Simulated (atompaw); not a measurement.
**Lanthanum: generating and testing a PAW (atompaw) potential**

Task: generate the file, and judge it by its logarithmic derivatives, its ghosts and its cutoff.

The numbers are computed with atompaw 4.2.0.5 (LDA (PW92), scalar-relativistic, spin-unpolarised reference atom).

## (1) Settings

Typed settings, in words:

```json
{
  "element": "lanthanum (La, Z = 57)",
  "type": "PAW",
  "frozen core": "[Kr] 4d10",
  "valence charge": "11",
  "reference configuration": "4f0 5s2 5p6 5d1 6s2 6p0",
  "partial waves": "5s (bound); 6s (bound); 5p (bound); 6p (bound, empty); 5d (bound); 5d channel at 3.4 Ry; 4f (bound, empty); 4f channel at 2.1 Ry",
  "local potential": "troulliermartins scheme with l = 4 at 0.5 Ry, radius 2.75 bohr",
  "core correction": "smooth core density matched at 2.50 bohr",
  "augmentation charge": "sinc compensation charge, radius 2.25 bohr; PAW radius 3.00 bohr; waves and projectors: bloechl"
}
```

The nodes and maxima of the atom's own shells, from an earlier all-electron run, set the scale for the radii.

All-electron outer shells of the reference configuration (LDA (PW92), scalar-relativistic, ld1.x):

```csv
shell,level (eV),outermost node (bohr),outermost maximum (bohr)
4p,-199.61,0.34,0.63
4d,-103.83,0.32,0.68
5s,-39.07,0.77,1.41
5p,-22.48,0.83,1.58
4f,-4.59,–,0.75
6s,-3.81,1.86,3.74
5d,-3.20,0.95,2.24
6p,-1.41,2.20,4.93
```

## (2) Generation

The input, La.input:

```
La 57
LDA-PW scalarrelativistic loggrid 2001 logderivrange -5 5 251
6 6 5 4 0 0
6 1 0
5 2 1
4 3 0
0 0 0
c
c
c
c
v
v
c
c
c
v
v
c
c
v
v
3
3.00 2.25 2.75 2.50
n
n
y
3.4
n
y
2.1
n
bloechl sinc
4 0.5 troulliermartins
PWSCFOUT
UPFDX 0.0125d0 UPFXMIN -7.d0 UPFZMESH 57.d0
END
```

The run is started by

```sh
$ atompaw < La.input > La.log
```

What the program wrote to the file La (summary file):

```text
 Completed calculations for La (AE)

 Exchange-correlation type: LDA, Perdew-Wang correlation

 Radial integration grid is logarithmic 
 r0 =   1.1779470E-04 h =   6.7142977E-03   n =      2001 rmax =   8.0000000E+01

 Scalar relativistic calculation

 AEatom converged in  35 iterations
   nz     =  57.00
   delta  =       9.995857701395E-16

 All Electron Orbital energies:         
  n  l      occupancy      energy
  1  0      2.0000000E+00 -2.8452929E+03
  2  0      2.0000000E+00 -4.5302242E+02
  3  0      2.0000000E+00 -9.6862705E+01
  4  0      2.0000000E+00 -1.9534517E+01
  5  0      2.0000000E+00 -2.8717050E+00
  6  0      2.0000000E+00 -2.8025772E-01
  2  1      6.0000000E+00 -4.0623089E+02
  3  1      6.0000000E+00 -8.1919661E+01
  4  1      6.0000000E+00 -1.4670705E+01
  5  1      6.0000000E+00 -1.6521347E+00
  6  1      0.0000000E+00 -1.0378949E-01
  3  2      1.0000000E+01 -6.0392640E+01
  4  2      1.0000000E+01 -7.6313561E+00
  5  2      1.0000000E+00 -2.3549807E-01
  4  3      0.0000000E+00 -3.3705342E-01

 Total energy
   Total                    :   -16973.74492153234678

 ---
 Completed calculations for La (SC)

 Exchange-correlation type: LDA, Perdew-Wang correlation

 Radial integration grid is logarithmic 
 r0 =   1.1779470E-04 h =   6.7142977E-03   n =      2001 rmax =   8.0000000E+01

 Scalar relativistic calculation

 SCatom converged in   4 iterations
   nz     =  57.00
   delta  =       8.423602599424E-16

 Valence Electron Orbital energies:         
  n  l      occupancy      energy
   5  0      2.0000000E+00 -2.8717050E+00
   6  0      2.0000000E+00 -2.8025772E-01
   5  1      6.0000000E+00 -1.6521347E+00
   6  1      0.0000000E+00 -1.0378949E-01
   5  2      1.0000000E+00 -2.3549807E-01
   4  3      0.0000000E+00 -3.3705342E-01

 Total energy
   Total                    :   -16973.74492152145467
   Valence                  :     -444.93377544570006

 PAW parameters: 
       lmax =            3
         rc =    3.0002549468383508     
        irc =         1512
   rc_shape =    2.2629832680733051     
    rc_vloc =    2.7679927002080631     
    rc_core =    2.5027832826301206     
   Vloc: Norm-conserving Troullier-Martins with l= 4;e=   5.0000E-01
   Projector type: Bloechl + Gram-Schmidt ortho.
   Sinc^2 compensation charge shape zeroed at   2.2630E+00

 Number of basis functions     8
 No.   n  nodes  l      Energy         Cp coeff         Occ
  1    5    4    0   -0.2871705E+01 -0.4154788E+01  0.2000000E+01
  2    6    5    0   -0.2802577E+00 -0.6211475E+01  0.2000000E+01
  3    5    3    1   -0.1652135E+01 -0.2975701E+01  0.6000000E+01
  4    6    4    1   -0.1037895E+00 -0.3969350E+01  0.0000000E+00
  5    5    2    2   -0.2354981E+00 -0.2541170E+01  0.1000000E+01
  6  999    3    2    0.3400000E+01 -0.4025827E+01  0.0000000E+00
  7    4    0    3   -0.3370534E+00  0.7021637E+01  0.0000000E+00
  8  999    1    3    0.2100000E+01  0.1418240E+02  0.0000000E+00

 Eigenvalues of overlap operator (in the basis of projectors):
    1        2.12209127E-01
    2        4.78223447E-01
    3        5.49950231E-01
    4        1.11013459E+00
    5        2.79320888E+00
    6        3.18373840E+00
    7        7.89002143E+00
    8        2.91841799E+01

 Orbital leakage outside PAW augmentation regions
   orb  is_core?  %out_of_sphere
   1 0    T           0.00
   2 0    T           0.00
   3 0    T           0.00
   4 0    T           0.00
   5 0    F           1.15
   6 0    F          84.07
   2 1    T           0.00
   3 1    T          -0.00
   4 1    T           0.00
   5 1    F           4.62
   6 1    F          94.97
   3 2    T          -0.00
   4 2    T           0.00
   5 2    F          41.76
   4 3    F           2.35

 Summary of PAW energies
   Total valence energy     :   -444.93377341376021
   Smooth energy            :     29.55884894406008
   One center               :   -474.49262235782027
   Smooth kinetic           :     25.25944176551193
   Vloc energy              :      2.16433354841683
   Smooth exch-corr         :    -15.01444996700333
   One-center xc            :   -378.26668705081278

  Detected negative values for pseudo core + nhat
    which may cause trouble 
  Please try reducing rc_core and or adjusting compensation charge shape
```

It took 8.1 s on 1 thread of Intel Xeon 6975P-C, shared host.

All-electron and pseudo partial waves u(r) = r·R(r), from the program's wave files:

```tsv
r (bohr)	5d AE	5d PS	6s AE	6s PS
0.115	0.1484	0.0007	0.0159	-0.0606
0.231	0.1246	0.0055	-0.1085	-0.1197
0.346	-0.0724	0.0180	0.0368	-0.1743
0.462	-0.2280	0.0411	0.1553	-0.2233
0.577	-0.2762	0.0759	0.1488	-0.2636
0.692	-0.2366	0.1223	0.0596	-0.2937
0.808	-0.1436	0.1794	-0.0555	-0.3118
0.923	-0.0282	0.2432	-0.1561	-0.3166
1.038	0.0910	0.3104	-0.2258	-0.3078
1.154	0.2039	0.3776	-0.2606	-0.2856
1.269	0.3030	0.4397	-0.2631	-0.2516
1.385	0.3877	0.4947	-0.2392	-0.2072
1.500	0.4562	0.5399	-0.1962	-0.1554
1.615	0.5103	0.5749	-0.1401	-0.0983
1.731	0.5517	0.6003	-0.0755	-0.0377
1.846	0.5813	0.6166	-0.0079	0.0235
1.962	0.6013	0.6255	0.0607	0.0846
2.077	0.6130	0.6285	0.1267	0.1436
2.192	0.6179	0.6270	0.1891	0.1999
2.308	0.6174	0.6220	0.2474	0.2536
2.423	0.6124	0.6145	0.2998	0.3029
2.538	0.6039	0.6047	0.3467	0.3480
2.654	0.5926	0.5928	0.3883	0.3887
2.769	0.5792	0.5793	0.4241	0.4242
2.885	0.5642	0.5642	0.4548	0.4548
3.000	0.5482	0.5482	0.4802	0.4802
```

## (3) Logarithmic derivatives

Taken from the files of the generation run. The phase is arctan(r·u′/u) with u = r·R, unwrapped, with energies in Ry. A pole is an energy at which the radial function vanishes at the test radius. The pseudo phase is shifted by a multiple of π to meet the all-electron one at the reference energy. Levels narrower than the energy grid can be missing from the poles. The last column is the largest difference on the grid between −1 and +1 Ry.

| channel | radius (bohr) | reference (Ry) | poles AE | poles PS | window around the reference with phases within 0.05 rad (Ry) | largest difference near zero (rad) |
| --- | --- | --- | --- | --- | --- | --- |
| s | 3.00 | -0.28 | -2.77, 2.92 | -2.77, 2.30, 4.96 | below 2.2 | 0.024 |
| p | 3.00 | -0.10 | -1.41, 4.13 | -1.41, 3.71 | below 4.3 | 0.014 |
| d | 3.00 | -0.24 | 0.64 | 0.64 | the whole range | 0.001 |
| f | 3.00 | -0.34 | -0.27, 3.25 | -0.27, 3.33 | below 4.4 | 0.025 |

Phases (rad) along the scan:

```tsv
E (Ry)	f AE	f PS	p AE	p PS
-5.00	1.427	1.428	1.405	1.404
-4.52	1.421	1.421	1.393	1.393
-4.04	1.413	1.414	1.378	1.377
-3.56	1.403	1.405	1.357	1.357
-3.08	1.392	1.394	1.326	1.326
-2.60	1.378	1.380	1.267	1.267
-2.12	1.361	1.363	1.068	1.067
-1.64	1.336	1.339	-1.288	-1.288
-1.16	1.297	1.301	-1.671	-1.672
-0.68	1.201	1.207	-1.774	-1.774
-0.20	-1.709	-1.705	-1.865	-1.865
0.28	-1.929	-1.921	-2.002	-2.002
0.76	-2.150	-2.134	-2.318	-2.322
1.24	-2.835	-2.799	-3.267	-3.299
1.72	-4.060	-4.055	-4.151	-4.179
2.20	-4.466	-4.466	-4.437	-4.458
2.68	-4.616	-4.613	-4.560	-4.580
3.16	-4.700	-4.692	-4.629	-4.652
3.64	-4.763	-4.746	-4.676	-4.705
4.12	-4.825	-4.793	-4.712	-4.753
4.60	-4.906	-4.839	-4.743	-4.809
```

## (4) Plane-wave convergence, by spherical Bessel functions

A separate test, outside the generator: the pseudo-atom's Hamiltonian at the reference potential is diagonalised in spherical Bessel functions j_l(qr) that vanish at 20 bohr, with q² up to the cutoff.

All-electron valence levels (Ry): 5s -2.8717, 6s -0.2803, 5p -1.6521, 6p -0.1038, 5d -0.2355, 4f -0.3371. The lowest levels of each channel (Ry) by cutoff; the last column sums, over occupied levels, occupation times the distance from the level at 400 Ry. A positive value at high cutoff is not a bound level.

```tsv
cutoff (Ry)	s #1	s #2	p #1	p #2	d #1	f #1	Σ f·Δε (mRy)
8	-2.8613	-0.2797	-1.5605	-0.0974	-0.1923	-0.0230	615.2
12	-2.8670	-0.2799	-1.6432	-0.1030	-0.2274	-0.2333	71.8
18	-2.8697	-0.2800	-1.6514	-0.1037	-0.2353	-0.3150	9.1
21	-2.8708	-0.2801	-1.6515	-0.1037	-0.2354	-0.3263	6.2
30	-2.8717	-0.2802	-1.6521	-0.1037	-0.2355	-0.3365	0.6
40	-2.8717	-0.2803	-1.6521	-0.1038	-0.2355	-0.3370	0.0
400	-2.8717	-0.2803	-1.6521	-0.1038	-0.2355	-0.3371	0.0
```

The sum stays within 10 mRy from 18 Ry and within 1 mRy from 30 Ry. The sum leaves out empty levels, which can need more. Ghost test: no level below the all-electron spectrum of its channel (s, p, d, f tested).

## (5) What came out

| quantity | value |
| --- | --- |
| cutoffs for 10 and 1 mRy, occupied levels | 18 Ry and 30 Ry |
| bound ghosts | none found |
| largest phase difference near zero energy, channels read | 0.025 rad |
| lowest eigenvalue of the overlap (Bessel basis) | 0.434 (s) |
| share of valence orbitals outside the PAW sphere | 5s 1 %, 6s 84 %, 5p 5 %, 6p 95 %, 5d 42 %, 4f 2 % |
| UPF file | not written |

**Reading.** The potential is soft on the atom: the looser tolerance needs 18 Ry. That counts occupied waves only; other projectors can need more. No bound ghost shows below the valence levels. Near zero energy the phases of the channels with partial waves agree within 0.025 rad. The pseudo core plus compensation charge is negative at some radii, so no UPF file was written. All of this concerns the isolated atom, not yet a solid.
